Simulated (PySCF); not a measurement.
# C6H10OSi: excited states

Wanted: excited states for C6H10OSi (`COC1=CC=C(C)[SiH2]1`).

Programs: PySCF 2.14.0, with routines of our own; each step states its level. All values are computed. Atoms count from 0.

## 1. The starting structure

18 atoms, charge 0, multiplicity 1; geometry from: GFN2-xTB.

## 2. Excited states: TDA CAM-B3LYP/def2-SVP

Job settings and geometry (Å):

```
{"job": {"kind": "states", "xc": "CAM-B3LYP", "basis": "def2-SVP", "tda": true, "soc": true, "nstates": 8, "ntriplets": 5, "nquad": 4}, "charge": 0, "multiplicity": 1}
C      3.227678    -0.662485    -0.287444
O      2.332062     0.422452    -0.377061
C      1.019743     0.165094    -0.150622
C      0.434029    -1.005484     0.154492
C     -1.006075    -0.939933     0.336511
C     -1.605775     0.252698     0.186951
C     -3.072382     0.484438     0.339761
Si    -0.290903     1.541250    -0.239055
H      4.217223    -0.260242    -0.497987
H      3.215508    -1.101905     0.715198
H      2.982527    -1.437865    -1.020427
H      0.941971    -1.951491     0.268768
H     -1.543779    -1.845908     0.583980
H     -3.593484    -0.439134     0.587842
H     -3.262652     1.213991     1.126929
H     -3.492503     0.884322    -0.583050
H     -0.415506     2.115954    -1.578778
H     -0.096440     2.570565     0.782347
```

Method: TDA CAM-B3LYP/def2-SVP excited states, vertical, gas phase, spin-orbit mean-field couplings.

Command:

```bash
OMP_NUM_THREADS=1 python excited_run.py task.json out
```

The driver reads the jobs from task.json and runs them one after another.

Log:

```text
coarse grid: 15432 points
cycle   1  E = -598.6681383990  dE =  1.249e+00  |g| = 5.311e-01  |ddm| = 4.503e+00
cycle   2  E = -598.6720226528  dE = -3.884e-03  |g| = 5.670e-01  |ddm| = 1.028e+00
cycle   3  E = -598.7321037863  dE = -6.008e-02  |g| = 8.339e-02  |ddm| = 5.338e-01
cycle   4  E = -598.7331958104  dE = -1.092e-03  |g| = 4.043e-02  |ddm| = 1.149e-01
cycle   5  E = -598.7336117494  dE = -4.159e-04  |g| = 1.002e-02  |ddm| = 5.305e-02
cycle   6  E = -598.7336361339  dE = -2.438e-05  |g| = 3.215e-03  |ddm| = 1.384e-02
cycle   7  E = -598.7336391186  dE = -2.985e-06  |g| = 5.552e-04  |ddm| = 3.924e-03
final grid: 144104 points
cycle   8  E = -598.8389681915  dE = -3.552e-05  |g| = 3.732e-03  |ddm| = 2.484e-02
cycle   9  E = -598.8389684630  dE = -2.715e-07  |g| = 3.853e-03  |ddm| = 7.497e-03
cycle  10  E = -598.8389716888  dE = -3.226e-06  |g| = 7.084e-04  |ddm| = 3.793e-03
cycle  11  E = -598.8389717878  dE = -9.902e-08  |g| = 1.604e-04  |ddm| = 7.958e-04
cycle  12  E = -598.8389717944  dE = -6.559e-09  |g| = 5.359e-05  |ddm| = 2.519e-04
cycle  13  E = -598.8389717951  dE = -7.221e-10  |g| = 1.694e-05  |ddm| = 5.889e-05
converged SCF energy = -598.8389717951

Singlet excitations
state   eV       nm        f     d(h-e)  d(exc)  Lambda  PR(NTO)  |dmu|/D   mu/D   main configurations
  1   4.3183   287.1   0.17150   0.458   2.814   0.788   1.083    1.582    2.562   H->L 0.95
  2   5.6665   218.8   0.00003   1.794   3.316   0.344   1.026    5.207    6.153   H->L+1 0.97
  3   5.9325   209.0   0.00004   0.276   2.727   0.549   1.044    0.350    0.794   H-1->L 0.97
  4   6.7102   184.8   0.00305   1.170   3.456   0.305   1.014    2.997    3.823   H->L+2 0.90
  5   6.9689   177.9   0.00835   0.594   3.169   0.445   1.987                     H-3->L 0.36, H->L+3 0.35, H->L+5 0.21
  6   6.9793   177.6   0.02506   0.198   3.109   0.789   1.821                     H-2->L 0.65, H->L+6 0.32
  7   6.9851   177.5   0.00600   0.525   3.052   0.499   2.026                     H-3->L 0.58, H->L+3 0.25, H->L+5 0.10
  8   7.3750   168.1   0.02324   1.399   3.698   0.379   1.079                     H->L+5 0.55, H->L+3 0.20

Triplet excitations (Tamm-Dancoff)
state   eV     d(h-e)  d(exc)  Lambda  PR(NTO)   main configurations
  1   2.4619   0.219   2.555   0.794   1.059   H->L 0.95
  2   4.8022   0.146   2.176   0.789   1.976   H-2->L 0.50, H->L+6 0.41
  3   5.4690   0.249   2.684   0.539   1.168   H-1->L 0.91
  4   5.5231   1.652   3.255   0.355   1.136   H->L+1 0.91
  5   6.3121   0.476   2.635   0.597   1.139   H-3->L 0.90
S1 - T1 = 1.8564 eV

Spin-orbit couplings |<S|Hso|T>| (cm-1)
             T1       T2       T3       T4       T5
S0        0.214    0.080   13.124    3.578    6.402
S1        0.009    0.035   10.825   11.097    6.640
S2        6.395    2.587    1.614    0.215    1.969
S3        8.335    5.542    0.735    2.398   25.139
S4        4.060    0.646    3.367   14.409    0.866
S5        5.232    4.269   14.182    9.681    0.462
S6        0.064    0.014    8.047    1.113    7.459
S7        3.620    3.948   20.952    0.273    1.448
S8        1.557    0.836    0.341    5.879    0.859
T1 sublevels (cm-1): 0.000 0.000 0.000   radiative rates (1/s): 0.000166 0.000272 0.0478
```

Wall time 43 s (1 thread of Arm Neoverse V1, shared host); peak memory 0.82 GiB.

In short:

```csv
quantity,value
S1 less T1,1.86 eV
```

Orbitals, density, ELF and potential are computed afterwards from the orbital file.

Frontier orbitals at CAM-B3LYP/def2-SVP, with the share of their density that lies nearest to each atom:

```csv
orbital,energy (eV),lies on
HOMO,-6.80,"C3, C5 about 22 % each; C2 18 %; O1 13 %"
LUMO,0.36,"C2, C5 about 20 % each; C4 16 %; C3 10 %"
```

ELF in a plane through or near 12 of the atoms.

Ten even steps from ' ' (0.00) to '@' (1.00):
```
                                                        
                                                        
                                                        
                            ....                        
                          ..::--::                      
                --++..  ........--..                    
        ++**    ##%%++  ----==**  ::                    
      **@@@@**..##**##--%%##****::##    ....            
      @@@@@@@@==##--##++##@@..::@@%%::::++==..          
      **@@@@**==##****::..++..++++--%%++--**::          
      ..++**----==..::##%%++..==::==@@--====..          
            ==**==  ..++++::%%::%%**==**@@@@++          
            ..::..  %%@@::++##++----  ##@@@@@@--        
                  ::@@@@%%--++%%@@%%  --@@@@@@::        
                  --@@@@##..==@@@@@@    ##@@==          
                  ..##%%..  ::@@@@@@..                  
                              **@@##                    
                                                        
                                                        
                                                        
```
The map spans 13.6 Å across and 9.8 Å up, centred on the molecule. Atoms in the plane (x, y in Å): C0 (-3.3, 0.0), O1 (-2.2, 0.9), C2 (-1.0, 0.4), C3 (-0.6, -0.9), C4 (0.8, -1.2), C5 (1.6, -0.1), C6 (3.1, -0.2), Si7 (0.6, 1.5), H8 (-4.2, 0.6), H11 (-1.3, -1.8), H12 (1.2, -2.2), H13 (3.5, -1.2).

log10 of the density (e/Å³) in the same plane.

Ten even steps from '0' (-4.0) to '9' (1.8):
```
0000000000000000000000000000
0000000000000111110000000000
0000000000001222221000000000
0000000000112344332100000000
0000000022223455442200000000
0001122344444566543211100000
0012333456545588654332210000
0023455578766689654444321000
0023566679777766665565431000
0023567877777656777776532000
0013457866677666797786532000
0012346665569777766676532000
0001235544677779765676531000
0000123334676667764455421000
0000012224565556754344320000
0000000012343345543222100000
0000000001222233432110000000
0000000000000011211000000000
0000000000000000000000000000
0000000000000000000000000000
```
The map spans 13.6 Å across and 9.8 Å up, centred on the molecule. Atoms in the plane (x, y in Å): C0 (-3.3, 0.0), O1 (-2.2, 0.9), C2 (-1.0, 0.4), C3 (-0.6, -0.9), C4 (0.8, -1.2), C5 (1.6, -0.1), C6 (3.1, -0.2), Si7 (0.6, 1.5), H8 (-4.2, 0.6), H11 (-1.3, -1.8), H12 (1.2, -2.2), H13 (3.5, -1.2).

On the surface of density 0.002 e/bohr³ the electrostatic potential runs from -1.10 V near O1 to 0.89 V near H16.

## 3. Excited states: TDA CAM-B3LYP/6-31G in dimethylsulfoxide

Settings changed since step 2:

```diff
@@ -1,2 +1,2 @@
-{"job": {"kind": "states", "xc": "CAM-B3LYP", "basis": "def2-SVP", "tda": true, "soc": true, "nstates": 8, "ntriplets": 5, "nquad": 4}, "charge": 0, "multiplicity": 1}
+{"job": {"kind": "states", "xc": "CAM-B3LYP", "basis": "6-31G", "tda": true, "soc": true, "nstates": 8, "ntriplets": 5, "nquad": 4, "solvent": "dimethylsulfoxide", "frozen_core": false}, "charge": 0, "multiplicity": 1}
 C      3.227678    -0.662485    -0.287444
```

With the program's defaults for keys left out, this is: TDA CAM-B3LYP/6-31G excited states, vertical, IEF-PCM dimethylsulfoxide (non-equilibrium response), spin-orbit mean-field couplings.

Log:

```text
coarse grid: 15432 points
cycle   1  E = -599.0285221876  dE =  1.414e+00  |g| = 5.022e-01  |ddm| = 4.043e+00
cycle   2  E = -599.0309850595  dE = -2.463e-03  |g| = 5.538e-01  |ddm| = 9.892e-01
cycle   3  E = -599.0891656637  dE = -5.818e-02  |g| = 6.634e-02  |ddm| = 4.824e-01
cycle   4  E = -599.0899905845  dE = -8.249e-04  |g| = 3.192e-02  |ddm| = 1.062e-01
cycle   5  E = -599.0902524732  dE = -2.619e-04  |g| = 7.890e-03  |ddm| = 4.142e-02
cycle   6  E = -599.0902685867  dE = -1.611e-05  |g| = 1.161e-03  |ddm| = 9.224e-03
cycle   7  E = -599.0902694480  dE = -8.613e-07  |g| = 4.414e-04  |ddm| = 3.072e-03
final grid: 144104 points
cycle   8  E = -599.0174060461  dE = -1.291e-05  |g| = 3.546e-03  |ddm| = 1.694e-02
cycle   9  E = -599.0174070278  dE = -9.817e-07  |g| = 3.286e-03  |ddm| = 7.038e-03
cycle  10  E = -599.0174095455  dE = -2.518e-06  |g| = 6.339e-04  |ddm| = 3.365e-03
cycle  11  E = -599.0174096234  dE = -7.794e-08  |g| = 8.821e-05  |ddm| = 5.608e-04
cycle  12  E = -599.0174096264  dE = -2.930e-09  |g| = 2.637e-05  |ddm| = 2.323e-04
cycle  13  E = -599.0174096266  dE = -2.510e-10  |g| = 8.259e-06  |ddm| = 4.664e-05
converged SCF energy = -599.0174096266

Singlet excitations
state   eV       nm        f     d(h-e)  d(exc)  Lambda  PR(NTO)  |dmu|/D   mu/D   main configurations
  1   4.5094   274.9   0.23861   0.432   2.847   0.810   1.085    1.698    3.120   H->L 0.95
  2   5.5639   222.8   0.00035   1.796   3.385   0.340   1.017    6.209    7.713   H->L+1 0.98
  3   6.1451   201.8   0.00003   0.277   2.767   0.534   1.043    0.392    1.272   H-1->L 0.97
  4   6.7848   182.7   0.00039   1.811   3.528   0.281   1.010    6.375    7.878   H->L+2 0.97
  5   7.1604   173.2   0.04812   0.220   3.139   0.791   1.655                     H-2->L 0.72, H->L+4 0.24
  6   7.2248   171.6   0.02253   0.481   2.788   0.577   1.117                     H-3->L 0.92
  7   7.5428   164.4   0.00273   0.279   3.144   0.464   1.189                     H->L+3 0.89
  8   7.9444   156.1   0.00034   0.311   2.907   0.499   1.075                     H-5->L 0.79, H-6->L 0.13

Triplet excitations (Tamm-Dancoff)
state   eV     d(h-e)  d(exc)  Lambda  PR(NTO)   main configurations
  1   2.5633   0.217   2.558   0.814   1.064   H->L 0.95
  2   4.9231   0.143   2.168   0.796   1.955   H-2->L 0.52, H->L+4 0.40
  3   5.4138   1.753   3.348   0.341   1.022   H->L+1 0.97
  4   5.7449   0.341   2.708   0.533   1.055   H-1->L 0.96
  5   6.6401   0.493   2.687   0.575   1.130   H-3->L 0.89
S1 - T1 = 1.9461 eV

Spin-orbit couplings |<S|Hso|T>| (cm-1)
             T1       T2       T3       T4       T5
S0        0.132    0.144    5.302   12.789    7.947
S1        0.004    0.079   10.410   12.076    7.329
S2        6.235    2.427    0.448    2.008    1.272
S3        8.413    5.938    2.416    0.040   25.248
S4        4.930    1.099   13.774    0.611    1.571
S5        0.045    0.030    2.395    8.243    8.689
S6        6.146    6.645    1.570   25.376    1.510
S7        2.533    1.094    7.191    2.469    0.895
S8        7.778    9.013    0.445   10.281    9.641
T1 sublevels (cm-1): 0.000 0.002 0.002   radiative rates (1/s): 0.00198 0.000129 0.0364
```

Run time: 25 s. Hardware: 1 thread of Arm Neoverse V1, shared host; peak memory 0.74 GiB.

In short:

```csv
quantity,value
S1 less T1,1.95 eV
```

## 4. Excited states (C6H10OSi+): CAM-B3LYP/pcseg-1

Settings changed since step 3:

```diff
@@ -1,2 +1,2 @@
-{"job": {"kind": "states", "xc": "CAM-B3LYP", "basis": "6-31G", "tda": true, "soc": true, "nstates": 8, "ntriplets": 5, "nquad": 4, "solvent": "dimethylsulfoxide", "frozen_core": false}, "charge": 0, "multiplicity": 1}
+{"job": {"kind": "states", "xc": "CAM-B3LYP", "basis": "pcseg-1", "tda": true, "soc": true, "nstates": 8, "ntriplets": 5, "nquad": 4, "scf": {"max_cycle": 58}}, "charge": 1, "multiplicity": 1}
 C      3.227678    -0.662485    -0.287444
```

Method: CAM-B3LYP/pcseg-1.

Log:

```text
RuntimeError: Electron number 67 and spin 0 are not consistent
Note mol.spin = 2S = Nalpha - Nbeta, not 2S+1
```

It took 0.03 s on 1 thread of Arm Neoverse V1, shared host.

Diagnosis: Charge and multiplicity don't fit the number of electrons: an even count needs an odd multiplicity, and the reverse. Cure: mend the charge or the multiplicity.

(Part 1 of 2 ends here.)
